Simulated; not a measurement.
# PbW: a trial structure relaxed, part 3 of 3

Where does this trial cell of PbW go when cell and atoms are let free?

DFT PBE, scalar-relativistic, plane waves, PAW.

**4. Coarse relaxation, continued**

The end of the coarse run is made exact in the group found at a tolerance of 0.06 Å and reduced to its primitive cell.

input.yaml

```yaml
crystal:
  lattice:
    - [3.6788080586, 0.0, 0.0]
    - [0.0, 3.6788080586, 0.0]
    - [0.0, 0.0, 7.7196133524]
  atoms:
    - { symbol: Pb, position: [0.0, 0.5, 0.3179573865] }
    - { symbol: Pb, position: [0.5, 0.0, 0.6820426135] }
    - { symbol: W, position: [0.0, 0.0, 0.0] }
    - { symbol: W, position: [0.5, 0.5, 0.0] }
basis:
  ecutwfc: 420
kpoints:
  mp_grid: { grid: [6, 6, 2] }
hamiltonian:
  xc: pbe
scf:
  occupations: { method: gaussian, width: 0.1 }
  lower_state_search: "off"
output:
  forces: true
  stress: true
  eigenvalues: true
relax:
  adjacent_minimum: "off"
  f_tol: 0.04
  max_steps: 70
  cell: { stress_tol: 0.4 }
```

Run with:

```sh
dft run input.yaml --threads 1 --pin off --max-ram 2560MiB --backend cpu --events-out ev --progress --plain --runs-dir out
```

Output (excerpt; [...] marks lines left out):

```text
[...]
relax step   4: F+E_penalty+E_count = -44578.89301734 eV  Δ(F+E_penalty+E_count) = +1.516e-4 eV  max|allowed force component| = 1.955e-2 eV/Å  Δτ_max = 0.0000 Å  P = -0.091 GPa  Ω = 103.956 Å³  stress off target by 1.51e-1 GPa  SCF on the basis re-selected at this cell (its energy is not [...]
SCF converged after 6 iterations
Free energy (F): -44578.893017 eV
[...]
E sigma→0 (E₀):  -44578.880167 eV
[...]
  cell:  # Å, volume = 103.9559 Å³
    - [3.6544927585267066, -6.769504161934131e-34, 0.0]
    - [-6.769504161934131e-34, 3.6544927585267066, 0.0]
    - [0.0, 0.0, 7.783861368371466]
  atoms:
    - { symbol: Pb, position: [-1.2270002226958767e-35, 0.5, 0.321042594973198] }
    - { symbol: Pb, position: [0.5, -8.180001484639285e-37, 0.678957405026802] }
    - { symbol: W, position: [1.2270002226958764e-35, 4.9080008907835046e-36, -2.2471636813746484e-19] }
    - { symbol: W, position: [0.5, 0.5, -2.2471636813746484e-19] }
```

Run time: 14 s. Hardware: 1 thread of Arm Neoverse V2, shared host; peak memory 0.38 GiB.

**5. Final relaxation**

The end of the coarse run is made exact in the group found at a tolerance of 0.06 Å and reduced to its primitive cell.

input.yaml

```yaml
crystal:
  lattice:
    - [3.6544927585, 0.0, 0.0]
    - [0.0, 3.6544927585, 0.0]
    - [0.0, 0.0, 7.7838613684]
  atoms:
    - { symbol: Pb, position: [0.0, 0.5, 0.321042595] }
    - { symbol: Pb, position: [0.5, 0.0, 0.678957405] }
    - { symbol: W, position: [0.0, 0.0, 0.0] }
    - { symbol: W, position: [0.5, 0.5, 0.0] }
basis:
  ecutwfc: 420
kpoints:
  mp_grid: { grid: [12, 12, 6] }
hamiltonian:
  xc: pbe
scf:
  occupations: { method: gaussian, width: 0.1 }
output:
  forces: true
  stress: true
  eigenvalues: true
relax:
  adjacent_minimum: "off"
  f_tol: 0.01
  max_steps: 80
  cell: { stress_tol: 0.05 }
```

Run with:

```sh
dft run input.yaml --threads 1 --pin off --max-ram 2560MiB --backend cpu --events-out ev --progress --plain --runs-dir out
```

Output (excerpt; [...] marks lines left out):

```text
Warning: RAYON_NUM_THREADS=1 ignored (pool sized by the plan → 1); use --threads N
[...]
[... 4 set-up lines as earlier in the session ...]
[...]
Crystal: 4 atoms, lattice volume = 103.956 Å³
[...]
  cell:  # Å, volume = 103.7986 Å³
    - [3.656191449152595, 0.0, 0.0]
    - [0.0, 3.656191449152595, 0.0]
    - [0.0, 0.0, 7.764862272485135]
  atoms:
    - { symbol: Pb, position: [8.66416160220971e-35, 0.5, 0.32021733615295894] }
    - { symbol: Pb, position: [0.5, -1.4735121881393925e-35, 0.6797826638470412] }
    - { symbol: W, position: [-8.334784505363007e-35, -1.6758346431360477e-36, -5.571538963358314e-20] }
    - { symbol: W, position: [0.5, 0.5, -5.571538963358323e-20] }
```

Run time: 74 s. Hardware: 1 thread of Arm Neoverse V2, shared host; peak memory 0.57 GiB.

Step by step:

```
step  energy from step 1 (eV/cell)  largest force component (eV/Å)  pressure (GPa)  volume (Å³)
   1                        0.0000                          0.0703           -0.24       103.96
   2                       -0.0006                          0.0445            0.20       103.66
   3                       -0.0009                          0.0029           -0.04       103.80
   4                       -0.0008                          0.0029           -0.04       103.80
```

Step 1 is the start. Step 4 repeats the geometry before it on a plane-wave basis chosen anew for that cell, so its energy need not be comparable with the rows above.

|  | before | after | change |
| --- | --- | --- | --- |
| a (Å) | 3.654 | 3.656 | 0.0 % |
| b (Å) | 3.654 | 3.656 | 0.0 % |
| c (Å) | 7.784 | 7.765 | -0.2 % |
| volume (Å³/atom) | 25.99 | 25.95 | -0.2 % |
| shortest distance (Å) | 2.584 | 2.585 | 0.0 % |
| space group (0.01 Å) | P4/nmm | P4/nmm | same |

The run keeps the 16 symmetry operations of the start, so it could not have lowered the symmetry.

**6. A run with other settings**

input.yaml

```yaml
crystal:
  lattice:
    - [3.6561914492, 0.0, 0.0]
    - [0.0, 3.6561914492, 0.0]
    - [0.0, 0.0, 7.7648622725]
  atoms:
    - { symbol: Pb, position: [0.0, 0.5, 0.3202173362] }
    - { symbol: Pb, position: [0.5, 0.0, 0.6797826638] }
    - { symbol: W, position: [0.0, 0.0, 0.0] }
    - { symbol: W, position: [0.5, 0.5, 0.0] }
basis:
  ecutwfc: 420
kpoints:
  mp_grid: { grid: [12, 12, 6] }
hamiltonian:
  xc: pbe
  hubbard: { sites: [{ species: W, l: d, u_eff: -5.0 }] }
scf:
  occupations: { method: gaussian, width: 0.1 }
  max_iter: 60
output:
  forces: true
  eigenvalues: true
  stress: true
```

Run with:

```sh
dft run input.yaml --threads 1 --pin off --max-ram 2560MiB --backend cpu --events-out ev --progress --plain --runs-dir out
```

Output (excerpt; [...] marks lines left out):

```text
Warning: RAYON_NUM_THREADS=1 ignored (pool sized by the plan → 1); use --threads N
Pb: projections on atomic orbitals take those of the free atom [Xe 4f14] 5d10 6s2 6p2, of charge +0.00 (hamiltonian.pseudopotentials.projection_atoms); the dataset's partial waves leave at most 2.1e-5 of an orbital's norm unspanned inside its sphere
[...]
  atom   1  Pb     0.00000000     0.00000000     0.03615877
  atom   2  Pb     0.00000000     0.00000000    -0.03615877
  atom   3  W      0.00000000     0.00000000     0.00000000
  atom   4  W      0.00000000     0.00000000     0.00000000
[...]
--- Stress (GPa, compression-positive) ---
       -0.385208       0.000000       0.000000
        0.000000      -0.385208       0.000000
        0.000000       0.000000       0.420479
  P = ⅓ Tr σ = -0.1166 GPa (-1.166 kbar)
--- Band table (eV; the first three rows and the last of 112) ---
[...]
Occupation matrices written to <dir>
```

Wall time 25 s (1 thread of Arm Neoverse V2, shared host); peak memory 0.81 GiB.

**7. Can this result be trusted?**

The run converged and reported no error. That alone doesn't make the input a sound one.

Look at the input: hamiltonian.hubbard.sites is [{species: W, l: d, u_eff: -5.0}]. A U of this value distorts the shell's occupations and the levels near the Fermi energy.

The way back: delete hamiltonian.hubbard.sites.

| run | ending | energy change | pressure (GPa) | gap (eV) | force (eV/Å) | cycles | time |
| --- | --- | --- | --- | --- | --- | --- | --- |
| step 5 | converged | 0 | 0.0 | 0.00 | 0.00 | - | 74 s |
| altered | converged | -3.09 eV/atom (U changed: no physical gain or loss) | -0.1 | 0.00 | 0.04 | 10 | 25 s |

Changing the Hubbard U moves the energy by -3.09 eV/atom, and the largest force goes from 0.00 to 0.04 eV/Å. The U term adds an energy of its own, so the shift says nothing about which run is better.

**8. Outcome**

This closing draws on all 3 parts. Changes of volume or cell count from the first structure of part 1.

```
                              quantity                                                                      value
symmetry at the end (tolerance 0.05 Å)                                               space group P4/nmm (No. 129)
                     conventional cell  a = 3.656 Å, b = 3.656 Å, c = 7.765 Å, α = 90.00°, β = 90.00°, γ = 90.00°
                                volume                                                              25.95 Å³/atom
              energy over the elements                                                              +0.87 eV/atom
                       gap on the mesh                                                               none (metal)
```

The space group P4/nmm (No. 129) is kept, and the volume per atom grows by 10.5 % from the first guess. With a positive formation energy it can't be a ground state. No finished test with a distortion of lower symmetry is shown, so the end may be a saddle point. Spin-orbit coupling is left out for Pb, W.
